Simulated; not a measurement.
# Si62P defect cell: relaxing the atoms, part 3 of 4

Aim: for Si62P defect cell, 5 runs in a chain (relaxing the atoms).

DFT r2SCAN, scalar-relativistic, plane waves, PAW, and further levels as typed in the inputs. The steps go on from the part before.

**4. Relaxing the atoms**

It takes the final geometry of step 3: 1 atom is set at new places; atoms are rattled by 0.02 Å.

The input, input.yaml:

```yaml
crystal:
  lattice:
    - [10.8884, 0.0, 0.0]
    - [0.0, 10.8884, 0.0]
    - [0.0, 0.0, 10.8884]
  atoms:
    - { symbol: P, position: [0.0011777507, -0.0026310671, 0.0030181049] }
    - { symbol: Si, position: [0.0907562291, 0.1371984559, 0.1403857399] }
    - { symbol: Si, position: [-0.0016700937, 0.2489132716, 0.2503445928] }
    - { symbol: Si, position: [0.2384559254, 0.0042016111, 0.2454439695] }
    - { symbol: Si, position: [0.2384524892, 0.2464146351, 0.0038696746] }
    - { symbol: Si, position: [0.0960241228, 0.3647683435, 0.3665405817] }
    - { symbol: Si, position: [0.3664116765, 0.1279935997, 0.3713054505] }
    - { symbol: Si, position: [0.3676295101, 0.3710007466, 0.1266028845] }
    - { symbol: Si, position: [0.0003721194, 0.000904567, 0.5005137364] }
    - { symbol: Si, position: [0.0006228851, 0.2493117849, 0.7508495582] }
    - { symbol: Si, position: [0.2515432518, 0.0005761069, 0.7515966966] }
    - { symbol: Si, position: [0.2398553006, 0.253422726, 0.4938042477] }
    - { symbol: Si, position: [0.1254813628, 0.1267784931, 0.6242015665] }
    - { symbol: Si, position: [0.1284227448, 0.3749541654, 0.8752100321] }
    - { symbol: Si, position: [0.3728051026, 0.1273830684, 0.879999849] }
    - { symbol: Si, position: [0.3750034261, 0.3752919654, 0.6226673379] }
    - { symbol: Si, position: [-0.0020204604, 0.4996771283, 0.0027706518] }
    - { symbol: Si, position: [0.0017071075, 0.7481068426, 0.2485853256] }
    - { symbol: Si, position: [0.2389988896, 0.494980199, 0.2538792888] }
    - { symbol: Si, position: [0.2542435775, 0.7523276889, 0.0024989961] }
    - { symbol: Si, position: [0.1243553127, 0.6256575437, 0.1244271198] }
    - { symbol: Si, position: [0.1240305934, 0.8765926592, 0.3760869854] }
    - { symbol: Si, position: [0.374843116, 0.6210815614, 0.3684933451] }
    - { symbol: Si, position: [0.3740746176, 0.8755345134, 0.1301100003] }
    - { symbol: Si, position: [0.0030062988, 0.4982912941, 0.4974498852] }
    - { symbol: Si, position: [-0.004675799, 0.750453411, 0.7490468207] }
    - { symbol: Si, position: [0.2494908515, 0.4985216347, 0.7531831959] }
    - { symbol: Si, position: [0.2512203044, 0.7501612397, 0.500918816] }
    - { symbol: Si, position: [0.1269876291, 0.6262624069, 0.6235491192] }
    - { symbol: Si, position: [0.1230739516, 0.872427265, 0.8730377137] }
    - { symbol: Si, position: [0.3767866936, 0.6235747666, 0.8755004588] }
    - { symbol: Si, position: [0.3734068213, 0.8740007284, 0.6264612097] }
    - { symbol: Si, position: [0.5000107966, 0.0013819744, 0.0037163116] }
    - { symbol: Si, position: [0.5004438636, 0.2516350123, 0.2510386256] }
    - { symbol: Si, position: [0.7573413306, 0.0102503832, 0.2547800166] }
    - { symbol: Si, position: [0.7624838126, 0.2517304914, 0.0143380308] }
    - { symbol: Si, position: [0.6268767286, 0.1282293944, 0.1275537043] }
    - { symbol: Si, position: [0.6286381231, 0.3748140138, 0.3733247173] }
    - { symbol: Si, position: [0.8984340031, 0.3625917801, 0.1386879387] }
    - { symbol: Si, position: [0.5025410442, -0.0005689828, 0.4980627196] }
    - { symbol: Si, position: [0.5019518235, 0.2508670602, 0.749887704] }
    - { symbol: Si, position: [0.7464122546, -0.0040506381, 0.7487690126] }
    - { symbol: Si, position: [0.7581607223, 0.2419821496, 0.4909390041] }
    - { symbol: Si, position: [0.627406597, 0.126073289, 0.6212295984] }
    - { symbol: Si, position: [0.6264088879, 0.3707890241, 0.8806338552] }
    - { symbol: Si, position: [0.8780522863, 0.1273564769, 0.8781613882] }
    - { symbol: Si, position: [0.8747900651, 0.3770578324, 0.6290304288] }
    - { symbol: Si, position: [0.5011410792, 0.4997740912, 0.0015201824] }
    - { symbol: Si, position: [0.4963475187, 0.7516396848, 0.2501274861] }
    - { symbol: Si, position: [0.7587846751, 0.4918694707, 0.2442792785] }
    - { symbol: Si, position: [0.7516157499, 0.7504088501, -0.0021819713] }
    - { symbol: Si, position: [0.6275770957, 0.6226106417, 0.1283402102] }
    - { symbol: Si, position: [0.631216978, 0.8783051137, 0.3704894805] }
    - { symbol: Si, position: [0.8734728924, 0.6241514441, 0.3759302512] }
    - { symbol: Si, position: [0.8754024718, 0.8769237866, 0.1230687739] }
    - { symbol: Si, position: [0.5014188776, 0.4965174539, 0.4989580924] }
    - { symbol: Si, position: [0.4989180137, 0.7475293229, 0.7510350598] }
    - { symbol: Si, position: [0.7468104484, 0.5015187695, 0.751979766] }
    - { symbol: Si, position: [0.7489592812, 0.7508360316, 0.4993165033] }
    - { symbol: Si, position: [0.6193428556, 0.626123608, 0.6229203666] }
    - { symbol: Si, position: [0.6250139078, 0.8743240512, 0.8758109105] }
    - { symbol: Si, position: [0.873717863, 0.6222615287, 0.8747662941] }
    - { symbol: Si, position: [0.8749945308, 0.8737665277, 0.6224418894] }
total_charge: -1
scf:
  occupations: { method: gaussian, width: 0.01 }
output:
  forces: true
  stress: false
  eigenvalues: true
kpoints:
  mp_grid: { grid: [2, 2, 2], shift: [0.5, 0.5, 0.5] }
hamiltonian:
  xc: r2scan
relax:
  f_tol: 0.015
  max_steps: 120
```

Run with:

```sh
$ dft run input.yaml --threads 8 --pin off --max-ram 24576MiB --backend cpu --events-out ev --progress --plain --runs-dir out
```

Log, cut to the lines that bear on the results:

```text
Warning: RAYON_NUM_THREADS=8 ignored (pool sized by the plan → 8); use --threads N
[...]
Pseudopotentials: kind: paw
Pseudopotential: P, paw, valence charge 5, recommended cutoff 500 eV (meta_gga), P.paw
Pseudopotential: Si, paw, valence charge 4, recommended cutoff 500 eV (meta_gga), Si.paw
Functional definition: r2SCAN
[...]
Crystal: 63 atoms, lattice volume = 1290.899 Å³
[...]
    - { symbol: Si, position: [0.7485864111132917, 0.5003847726901497, 0.7509185230239105] }
    - { symbol: Si, position: [0.7488017657504898, 0.7501840991745784, 0.5006940260661633] }
    - { symbol: Si, position: [0.6230467977613444, 0.6241667362651426, 0.6245678857065009] }
    - { symbol: Si, position: [0.6228591377496165, 0.8755764358223926, 0.8763059524236798] }
    - { symbol: Si, position: [0.8741877487918115, 0.6240988742390056, 0.8762851732674994] }
    - { symbol: Si, position: [0.8757064478304649, 0.8742805227150371, 0.624945463109035] }
```

Run time: 4.5 min. Hardware: 8 threads of Intel Xeon Platinum 8488C (Sapphire Rapids), shared host; peak memory 6.9 GiB.

Relaxation path:

| step | energy from step 1 (eV/cell) | largest force component (eV/Å) |
| --- | --- | --- |
| 1 | 0.0000 | 4.9448 |
| 2 | -2.6376 | 1.5547 |
| 3 | -3.3923 | 0.4739 |
| 4 | -3.4179 | 0.2853 |
| 5 | -3.4889 | 0.1209 |
| 6 | -3.4946 | 0.0432 |
| 7 | -3.4976 | 0.0346 |
| 8 | -3.4982 | 0.0181 |
| 9 | -3.4970 | 0.0430 |
| 10 | -3.4985 | 0.0083 |

Step 1 is the start. Step 9 was tried and not accepted.

**5. Relaxing the atoms: LDA**

Against the reference cell of the series, the lattice is replaced; atoms are rattled by 0.03 Å.

The input, input.yaml:

```yaml
crystal:
  lattice:
    - [10.804, 0.0, 0.0]
    - [0.0, 10.804, 0.0]
    - [0.0, 0.0, 10.804]
  atoms:
    - { symbol: P, position: [0.004966573, 0.0012120784, 0.0002679493] }
    - { symbol: Si, position: [-0.0051744522, 0.2492297625, 0.2490149232] }
    - { symbol: Si, position: [0.8747702476, 0.1232589763, 0.3748783279] }
    - { symbol: Si, position: [0.2486748851, -0.0036482731, 0.2524563746] }
    - { symbol: Si, position: [0.2524471993, 0.2547470559, 0.0001389309] }
    - { symbol: Si, position: [0.1238763123, 0.3734856721, 0.3707058201] }
    - { symbol: Si, position: [0.3777277881, 0.1219426112, 0.3717094228] }
    - { symbol: Si, position: [0.3744289618, 0.3791266615, 0.1256573017] }
    - { symbol: Si, position: [-0.0028427947, -0.0019798034, 0.5017361486] }
    - { symbol: Si, position: [-0.0004457054, 0.2478651342, 0.7493612623] }
    - { symbol: Si, position: [0.2520688345, 0.0054871643, 0.7465453814] }
    - { symbol: Si, position: [0.2482605972, 0.247768143, 0.4932828124] }
    - { symbol: Si, position: [0.1224348611, 0.1221569536, 0.6281210051] }
    - { symbol: Si, position: [0.1246337072, 0.3704925432, 0.8767956556] }
    - { symbol: Si, position: [0.3740107254, 0.1201597343, 0.8733432535] }
    - { symbol: Si, position: [0.3733656209, 0.3725734479, 0.6250825078] }
    - { symbol: Si, position: [-0.0062428483, 0.4992564924, 0.0028133565] }
    - { symbol: Si, position: [0.0023680059, 0.7530771589, 0.2531082673] }
    - { symbol: Si, position: [0.2541305344, 0.4968947593, 0.2523486674] }
    - { symbol: Si, position: [0.2448327762, 0.7483259392, -0.005316009] }
    - { symbol: Si, position: [0.1279104429, 0.6287034556, 0.1244518289] }
    - { symbol: Si, position: [0.1299277444, 0.8731264508, 0.3754182253] }
    - { symbol: Si, position: [0.3754246919, 0.6220449965, 0.376216068] }
    - { symbol: Si, position: [0.3803840572, 0.8721540239, 0.1274972374] }
    - { symbol: Si, position: [-0.0004290268, 0.5049138115, 0.501343359] }
    - { symbol: Si, position: [0.0018776835, 0.7517859032, 0.7506916514] }
    - { symbol: Si, position: [0.2461243146, 0.5038642991, 0.7461939957] }
    - { symbol: Si, position: [0.2506624302, 0.7517051382, 0.4976733276] }
    - { symbol: Si, position: [0.1254028042, 0.6282429164, 0.6249330679] }
    - { symbol: Si, position: [0.1225324211, 0.8669037271, 0.8723014425] }
    - { symbol: Si, position: [0.3733587225, 0.6235660384, 0.8723343312] }
    - { symbol: Si, position: [0.3760476543, 0.8734041788, 0.6246960727] }
    - { symbol: Si, position: [0.5018856116, -0.0023753346, -0.000833597] }
    - { symbol: Si, position: [0.5059926398, 0.2524276723, 0.246408173] }
    - { symbol: Si, position: [0.7497785794, 0.0015674348, 0.2534250399] }
    - { symbol: Si, position: [0.7504136979, 0.2485267064, -0.0020284894] }
    - { symbol: Si, position: [0.6267911754, 0.1258692902, 0.1235653982] }
    - { symbol: Si, position: [0.6244749954, 0.3738443224, 0.3770121927] }
    - { symbol: Si, position: [0.8730841521, 0.3763506511, 0.1273644547] }
    - { symbol: Si, position: [0.5013501925, -0.002316475, 0.5037347069] }
    - { symbol: Si, position: [0.4981167734, 0.2511841033, 0.7479081781] }
    - { symbol: Si, position: [0.745157043, 0.0006268519, 0.7507970247] }
    - { symbol: Si, position: [0.7497849659, 0.250766573, 0.4981995255] }
    - { symbol: Si, position: [0.622952245, 0.1245332559, 0.6303015831] }
    - { symbol: Si, position: [0.6272625357, 0.3735561132, 0.8765514065] }
    - { symbol: Si, position: [0.8736717012, 0.1237303014, 0.8773860163] }
    - { symbol: Si, position: [0.8735414717, 0.3703471826, 0.6224828914] }
    - { symbol: Si, position: [0.5002455069, 0.5003554456, 0.0034476579] }
    - { symbol: Si, position: [0.4980117758, 0.752031097, 0.2511828029] }
    - { symbol: Si, position: [0.7495862261, 0.502320929, 0.2513664908] }
    - { symbol: Si, position: [0.7476055855, 0.7529757977, -0.0033901386] }
    - { symbol: Si, position: [0.6251655371, 0.6250067868, 0.126179107] }
    - { symbol: Si, position: [0.6229856531, 0.874902971, 0.3746095334] }
    - { symbol: Si, position: [0.8777686645, 0.6227899444, 0.3752019961] }
    - { symbol: Si, position: [0.8742746007, 0.8713956498, 0.1324308936] }
    - { symbol: Si, position: [0.4998022426, 0.4958719232, 0.503911404] }
    - { symbol: Si, position: [0.4970272524, 0.751029813, 0.7523958685] }
    - { symbol: Si, position: [0.7481994668, 0.4988035263, 0.7484998049] }
    - { symbol: Si, position: [0.7496407969, 0.745494832, 0.4965689468] }
    - { symbol: Si, position: [0.6246090713, 0.6278849096, 0.6267541952] }
    - { symbol: Si, position: [0.6298021587, 0.8769272092, 0.8735807229] }
    - { symbol: Si, position: [0.8746588947, 0.619362106, 0.8723321683] }
    - { symbol: Si, position: [0.872166718, 0.8757513701, 0.626798861] }
total_charge: -1
scf:
  occupations: { method: gaussian, width: 0.01 }
output:
  forces: true
  stress: false
  eigenvalues: true
kpoints:
  mp_grid: { grid: [2, 2, 2], shift: [0.5, 0.5, 0.5] }
hamiltonian:
  xc: lda
relax:
  f_tol: 0.015
  max_steps: 120
```

Run with:

```sh
$ dft run input.yaml --threads 8 --pin off --max-ram 24576MiB --backend cpu --events-out ev --progress --plain --runs-dir out
```

Log, cut to the lines that bear on the results:

```text
Warning: RAYON_NUM_THREADS=8 ignored (pool sized by the plan → 8); use --threads N
[...]
[... 1 set-up line as earlier in the session ...]
Pseudopotential: P, paw, valence charge 5, recommended cutoff 420 eV (normal), P.paw
Pseudopotential: Si, paw, valence charge 4, recommended cutoff 420 eV (normal), Si.paw
Functional definition: SPW92
[...]
Crystal: 63 atoms, lattice volume = 1261.112 Å³
Basis set: ecut = 420 eV, 24573 PW (Γ)
[...]
    - { symbol: Si, position: [0.7485502809211793, 0.4969742206283419, 0.7496420880191024] }
    - { symbol: Si, position: [0.7500283385586664, 0.7497184727851344, 0.4981953865242576] }
    - { symbol: Si, position: [0.6249938883334676, 0.6246498183481094, 0.6249543995941323] }
    - { symbol: Si, position: [0.6231866740555201, 0.873825748877816, 0.8730593343014184] }
    - { symbol: Si, position: [0.8742942776452323, 0.622737580067586, 0.8731090223147101] }
    - { symbol: Si, position: [0.8762063005722547, 0.8758352150016477, 0.6205321603398584] }
```

It took 2.5 min on 8 threads of Intel Xeon Platinum 8488C (Sapphire Rapids), shared host; peak memory 4.2 GiB.

Step by step:

| step | E - E(step 1) (eV/cell) | largest force component (eV/Å) |
| --- | --- | --- |
| 1 | 0.0000 | 1.9930 |
| 2 | -1.3899 | 0.5876 |
| 3 | -1.6414 | 0.1679 |
| 4 | -1.6714 | 0.0672 |
| 5 | -1.6855 | 0.0967 |
| 6 | -1.6563 | 0.3555 |
| 7 | -1.7004 | 0.0546 |
| 8 | -1.6899 | 0.1512 |
| 9 | -1.7035 | 0.0384 |
| 10 | -1.7044 | 0.0092 |
| 11 | -1.7044 | 0.0092 |

Step 1 is the start. Steps 6, 8 were tried and not accepted.

(Continued in part 4 of 4.)
